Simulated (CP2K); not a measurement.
# AM1 run of SiCNCl2F (SMILES N#C[Si](F)(Cl)Cl)

What is the energy change on altering one bond length of SiCNCl2F at AM1? 

The results are computed with CP2K 2026.2.

10 further runs of the same task are left out: 5 that didn't finish, 5 set aside as unsound or not needed. Runs told in other sessions of the task aren't counted.

## 1. Starting point

SiCNCl2F: 6 atoms, total charge 0, spin state singlet. SMILES: `N#C[Si](F)(Cl)Cl`. The coordinates come from a PBE0-D4/def2-TZVP relaxation.

Bond lengths: N1–C2 1.151 Å, C2–Si3 1.830 Å, Si3–F4 1.572 Å, Si3–Cl5 2.006 Å, Si3–Cl6 2.006 Å. Angles: N1–C2–Si3 179.1°, C2–Si3–F4 107.4°, C2–Si3–Cl5 109.0°, C2–Si3–Cl6 109.0°, F4–Si3–Cl5 109.6°, F4–Si3–Cl6 109.6°, Cl5–Si3–Cl6 112.0°.

## 2. The energy at AM1

File molecule.xyz:

```xyz
6

N      1.752600    -1.361000     1.114200
C      0.923100    -0.763300     0.585900
Si    -0.381900     0.210300    -0.249400
F     -1.471500    -0.801900    -0.758800
Cl     0.422900     1.177100    -1.812500
Cl    -1.203100     1.474700     1.074300
```

File mol.inp:

```
&GLOBAL
  PROJECT_NAME mol
  RUN_TYPE ENERGY
  PRINT_LEVEL MEDIUM
&END GLOBAL

&FORCE_EVAL
  METHOD QUICKSTEP
  &DFT
    &QS
      METHOD AM1
      EPS_DEFAULT 1.0E-10
      &SE
        &COULOMB
          CUTOFF [angstrom] 50
          RC_RANGE [angstrom] 0
        &END COULOMB
        &EXCHANGE
          CUTOFF [angstrom] 50
          RC_RANGE [angstrom] 0
        &END EXCHANGE
      &END SE
    &END QS
    ! isolated system
    &POISSON
      PERIODIC NONE
      POISSON_SOLVER ANALYTIC
    &END POISSON
    ! self-consistent field
    &SCF
      SCF_GUESS ATOMIC
      EPS_SCF 1.0E-07
      MAX_SCF 100
      &DIAGONALIZATION
        ALGORITHM STANDARD
      &END DIAGONALIZATION
      &MIXING
        METHOD DIRECT_P_MIXING
        ALPHA 0.4
      &END MIXING
    &END SCF
    &PRINT
      &MOMENTS
        PERIODIC F
        REFERENCE COM
        MAX_MOMENT 1
      &END MOMENTS
      &MO ON
        ENERGIES T
        OCCUPATION_NUMBERS T
        NDIGITS 6
        &EACH
          QS_SCF 0
        &END EACH
        ADD_LAST NUMERIC
      &END MO
      &HIRSHFELD OFF
      &END HIRSHFELD
    &END PRINT
  &END DFT
  ! atoms, cell and kinds
  &SUBSYS
    ! vacuum box
    &CELL
      ABC 11.2 10.8 10.9
      PERIODIC NONE
    &END CELL
    &TOPOLOGY
      COORD_FILE_NAME molecule.xyz
      COORD_FILE_FORMAT XYZ
      &CENTER_COORDINATES
      &END CENTER_COORDINATES
    &END TOPOLOGY
  &END SUBSYS
&END FORCE_EVAL
```

Launch:

```sh
OMP_NUM_THREADS=1 cp2k.psmp mol.inp > mol.out
```

What it wrote, cut to the lines that bear on the results:

```text
CP2K| version string:                                       CP2K version 2026.2
[...]
 GLOBAL| Method name                                                        CP2K
[...]
 GLOBAL| Run type                                                         ENERGY
[...]
                             - Atoms:                                          6
[...]
                             - Spherical basis functions:                     24
[...]
 Number of electrons:                                                         34
[...]
     1 P_Mix/Diag. 0.40E+00    0.0     0.62942386       -55.5923524317 -5.56E+01
[...]
    20 DIIS/Diag.  0.42E-07    0.0     0.00000004       -60.8635719291  2.84E-14
  *** SCF run converged in    20 steps ***
  Core-core repulsion energy [eV]:                           2367.89334402011355
  Core Hamiltonian energy [eV]:                             -2756.74759391128600
  Two-electron integral energy [eV]:                        -2534.65553750423214
  Electronic energy [eV]:                                   -4024.07536266340185
  Total energy [eV]:                                        -1656.18201864328853
  Atomic reference energy [eV]:                              1649.25699189203942
  Heat of formation [kcal/mol]:                              -159.69492328696336
[...]
 SE_DIPOLE| Moment [Debye]          0.81741577      -0.33495384       0.49404421
 SE_DIPOLE| Derivative [a.u.]       0.00000000       0.00000000       0.00000000
 ENERGY| Total FORCE_EVAL ( QS ) energy [hartree]            -60.863571929078830
[...]
```

It took 0.96 s on 1 thread of AMD EPYC 7R32 (Zen 2), shared host; peak memory 0.18 GiB.

## 3. The distorted shape

File molecule.xyz:

```xyz
6

N      1.108776    -2.134420     2.364648
C      0.279276    -1.536720     1.836348
Si    -1.025724    -0.563120     1.001048
F     -2.115324    -1.575320     0.491648
Cl     0.422900     1.177100    -1.812500
Cl    -1.846924     0.701280     2.324748
```

File gas.inp:

```
&GLOBAL
    PROJECT gas
    RUN_TYPE ENERGY
    PRINT_LEVEL MEDIUM
&END

&FORCE_EVAL
    METHOD Quickstep
    &DFT
        &QS
            METHOD AM1
            EPS_DEFAULT 1.0E-10
            &SE
                &COULOMB
                    CUTOFF [angstrom] 50
                    RC_RANGE [angstrom] 0
                &END
                &EXCHANGE
                    CUTOFF [angstrom] 50
                    RC_RANGE [angstrom] 0
                &END
            &END
        &END
        &POISSON
            PERIODIC NONE
            POISSON_SOLVER ANALYTIC
        &END
        &SCF
            SCF_GUESS ATOMIC
            EPS_SCF 1.0E-07
            MAX_SCF 100
            &DIAGONALIZATION
                ALGORITHM STANDARD
            &END
            &MIXING
                METHOD DIRECT_P_MIXING
                ALPHA 0.4
            &END
        &END
        &PRINT
            &MOMENTS
                PERIODIC F
                REFERENCE COM
                MAX_MOMENT 1
            &END
            &MO ON
                ENERGIES T
                OCCUPATION_NUMBERS T
                NDIGITS 6
                &EACH
                    QS_SCF 0
                &END
                ADD_LAST NUMERIC
            &END
            &HIRSHFELD OFF
            &END
        &END
    &END
    &SUBSYS
        &CELL
            ABC 11.2 11.3 12.2
            PERIODIC NONE
        &END
        &TOPOLOGY
            COORD_FILE_NAME molecule.xyz
            COORD_FILE_FORMAT XYZ
            &CENTER_COORDINATES
            &END
        &END
    &END
&END
```

Launch:

```sh
OMP_NUM_THREADS=1 cp2k.psmp -i gas.inp > gas.out 2>&1
```

What it wrote, cut to the lines that bear on the results:

```text
CP2K| version string:                                       CP2K version 2026.2
[...]
 GLOBAL| Method name                                                        CP2K
[...]
 GLOBAL| Run type                                                         ENERGY
[...]
                             - Atoms:                                          6
[...]
                             - Spherical basis functions:                     24
[...]
 Number of electrons:                                                         34
[...]
     1 P_Mix/Diag. 0.40E+00    0.0     0.73390051       -55.7028424574 -5.57E+01
[...]
    27 DIIS/Diag.  0.31E-07    0.0     0.00000007       -60.7008672421 -2.84E-14
  *** SCF run converged in    27 steps ***
  Core-core repulsion energy [eV]:                           2104.23726979384492
  Core Hamiltonian energy [eV]:                             -2751.30782179347716
  Two-electron integral energy [eV]:                        -2009.36809390464282
  Electronic energy [eV]:                                   -3755.99186874579800
  Total energy [eV]:                                        -1651.75459895195354
  Atomic reference energy [eV]:                              1649.25699189203942
  Heat of formation [kcal/mol]:                               -57.59619163377626
[...]
 SE_DIPOLE| Moment [Debye]          3.15409437       2.45809008      -4.44174145
 SE_DIPOLE| Derivative [a.u.]       0.00000000       0.00000000       0.00000000
 ENERGY| Total FORCE_EVAL ( QS ) energy [hartree]            -60.700867242148021
[...]
```

Run time: 0.99 s. Hardware: 1 thread of AMD EPYC 7R32 (Zen 2), shared host; peak memory 0.18 GiB.

## 4. Outcome

At AM1:

| quantity | value |
| --- | --- |
| first shape: total energy | -60.86357 Eh |
| first shape: dipole moment | 1.01 D |
| first shape: HOMO energy | -12.98 eV |
| first shape: heat of formation | -159.7 kcal/mol |
| distorted shape: total energy | -60.70087 Eh |
| distorted shape: dipole moment | 5.98 D |
| distorted shape: HOMO energy | -9.70 eV |
| distorted shape: heat of formation | -57.6 kcal/mol |
| energy change with the Si3–Cl5 bond stretched from 2.006 to 3.611 Å | 4.427 eV |

In words: One bond (distorted shape) is far stretched, which a spin-restricted single reference describes badly. With the Si3–Cl5 bond stretched from 2.006 to 3.611 Å the energy rises by 4.43 eV (427 kJ/mol). The first shape isn't relaxed at this level, so the change isn't measured from a minimum. A restricted reference can't describe the breaking bond well at this length.
